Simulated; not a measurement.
**C2H7BO (SMILES CBOC) at CCSD/cc-pVDZ**

What is the vertical ionisation energy of C2H7BO at CCSD/cc-pVDZ? 

The calculation is run with an electronic-structure code.

62 further runs of the same task are left out: 62 set aside as unsound or not needed. Runs told in other sessions of the task aren't counted.

**1. The molecule**

C2H7BO has 11 atoms, charge 0, and is taken as a singlet. As SMILES, `CBOC`. The coordinates come from a PBE0-D4/def2-TZVP relaxation. This is one conformer, not always the lowest.

Bond lengths: C1–B2 1.560 Å, B2–O3 1.348 Å, O3–C4 1.411 Å, C1–H5 1.091 Å, C1–H6 1.096 Å, C1–H7 1.096 Å, B2–H8 1.208 Å, C4–H9 1.092 Å, C4–H10 1.094 Å, C4–H11 1.092 Å. Some angles: C1–B2–O3 119.6°, B2–O3–C4 122.3°, C1–B2–H8 122.0°, O3–B2–H8 118.4°, B2–C1–H5 113.4°, B2–C1–H6 110.3°, B2–C1–H7 110.1°, O3–C4–H9 109.0°, O3–C4–H10 111.4°, O3–C4–H11 109.1°.

**2. The energy at CCSD/cc-pVDZ**

File input.yaml:

```yaml
crystal:
  periodic: [false, false, false]
  atoms:
    - {symbol: C, position_ang: [-1.306200, 1.341700, -0.364700]}
    - {symbol: B, position_ang: [-0.434700, 0.206700, 0.257100]}
    - {symbol: O, position_ang: [0.626600, -0.267100, -0.425200]}
    - {symbol: C, position_ang: [1.454400, -1.289700, 0.083900]}
    - {symbol: H, position_ang: [-0.966000, 1.657000, -1.352600]}
    - {symbol: H, position_ang: [-2.351400, 1.021300, -0.437600]}
    - {symbol: H, position_ang: [-1.315700, 2.214600, 0.297900]}
    - {symbol: H, position_ang: [-0.678700, -0.268200, 1.340800]}
    - {symbol: H, position_ang: [1.446400, -2.133000, -0.610100]}
    - {symbol: H, position_ang: [1.113800, -1.626100, 1.067400]}
    - {symbol: H, position_ang: [2.476800, -0.914200, 0.163700]}
basis:
  gaussian: {orbitals: cc-pVDZ}
correlation: {method: ccsd, frozen_orbitals: {B: 1, C: 1, H: 0, O: 1}}
accuracy: high
scf: {omitted_lower_state_checks: [cluster_reference, increment]}
```

Started as:

```sh
dft run input.yaml --threads 1 --pin off --max-ram 3480MiB --events-out events.jsonl --progress --plain --runs-dir runs
```

Log (excerpt; [...] marks lines left out):

```text
Warning: RAYON_NUM_THREADS=1 ignored (pool sized by the plan → 1); use --threads N
Functional definition: HF
  name "HF"
[...]
2200 factors; integrals over basis functions are off by at most 4.8e-9 eV
[...]
mean field -4882.01817098 eV, -179.4108586326 hartree, gradient 1.5e-8 eV, S^2 0.000000; 0 other end points of the search recorded, 0 dependent functions left out
4 core orbitals not correlated: weight in the atoms' cores, before any rotation towards them, 1.000 or more for the frozen orbitals, at most 0.000 for the correlated occupied ones
reference -4882.01817098 eV, -179.4108586326 hartree; 12, 12 occupied and 75, 75 virtual orbitals, 2200 factors
second order -15.22106818 eV of doubles, -0.00000000 eV of singles
cycle   1  -16.02363312 eV  change   -8.0e-1 eV  update   9.2e-2
[...]
cycle  19  -16.55164412 eV  change  -2.9e-10 eV  update   2.4e-9
Total energy: -4898.56981509 eV, -180.0191203348 hartree
Checks for a lower state left out: cluster_reference, increment
```


**3. The doublet cation**

File in.yaml:

```yaml
crystal:
  periodic: [false, false, false]
  atoms:
    - {symbol: C, position_ang: [-1.306200, 1.341700, -0.364700]}
    - {symbol: B, position_ang: [-0.434700, 0.206700, 0.257100]}
    - {symbol: O, position_ang: [0.626600, -0.267100, -0.425200]}
    - {symbol: C, position_ang: [1.454400, -1.289700, 0.083900]}
    - {symbol: H, position_ang: [-0.966000, 1.657000, -1.352600]}
    - {symbol: H, position_ang: [-2.351400, 1.021300, -0.437600]}
    - {symbol: H, position_ang: [-1.315700, 2.214600, 0.297900]}
    - {symbol: H, position_ang: [-0.678700, -0.268200, 1.340800]}
    - {symbol: H, position_ang: [1.446400, -2.133000, -0.610100]}
    - {symbol: H, position_ang: [1.113800, -1.626100, 1.067400]}
    - {symbol: H, position_ang: [2.476800, -0.914200, 0.163700]}
basis:
  gaussian: {orbitals: cc-pVDZ}
correlation: {method: ccsd, frozen_orbitals: {B: 1, C: 1, H: 0, O: 1}}
total_charge: 1
scf: {omitted_lower_state_checks: [cluster_reference, increment]}
accuracy: high
magnetization: {spin_polarized: true, initial_magnetization: 1}
```

Started as:

```sh
dft run in.yaml --threads 1 --pin off --max-ram 3480MiB --events-out events.jsonl --progress --plain --runs-dir runs
```

Log (excerpt; [...] marks lines left out):

```text
Warning: RAYON_NUM_THREADS=1 ignored (pool sized by the plan → 1); use --threads N
[... 2 set-up lines as earlier in the session ...]
[...]
2199 factors; integrals over basis functions are off by at most 4.8e-9 eV
[...]
mean field -4871.72946388 eV, -179.0327556209 hartree, gradient 5.7e-8 eV, S^2 0.760518; 10 other end points of the search recorded, 0 dependent functions left out
4 core orbitals not correlated: weight in the atoms' cores, before any rotation towards them, 1.000 or more for the frozen orbitals, at most 0.000 for the correlated occupied ones
reference -4871.72946388 eV, -179.0327556209 hartree; 12, 11 occupied and 75, 76 virtual orbitals, 2199 factors
second order -13.73007258 eV of doubles, -0.00000000 eV of singles
cycle   1  -14.82354623 eV  change    -1.1e0 eV  update   9.9e-2
[...]
cycle  40  -15.47143922 eV  change  -8.8e-11 eV  update   1.8e-9
Total energy: -4887.20090311 eV, -179.6013205254 hartree
Checks for a lower state left out: cluster_reference, increment
```


**4. Summary of results**

Level: CCSD/cc-pVDZ, 4 core orbitals frozen.

| quantity | value |
| --- | --- |
| singlet C2H7BO: total energy | -180.01912 Eh |
| singlet C2H7BO: correlation energy (4 core orbitals frozen) | -608.3 mEh |
| singlet C2H7BO: T1 diagnostic | 0.013 |
| doublet cation: total energy | -179.60132 Eh |
| doublet cation: correlation energy (4 core orbitals frozen) | -568.6 mEh |
| doublet cation: ⟨S²⟩ of the reference determinant | 0.761 |
| doublet cation: T1 diagnostic | 0.032 |
| vertical ionisation energy (to the doublet cation) | 11.369 eV |

What this shows: The vertical ionisation energy comes to 11.37 eV (1097 kJ/mol).

Of two timed runs behind this (inputs of 11 atoms), the shorter needed 14 s of wall time and the longer 1.7 min, on one thread of Arm Neoverse V2. The hosts were shared, so the times are rough. The program was a development build.
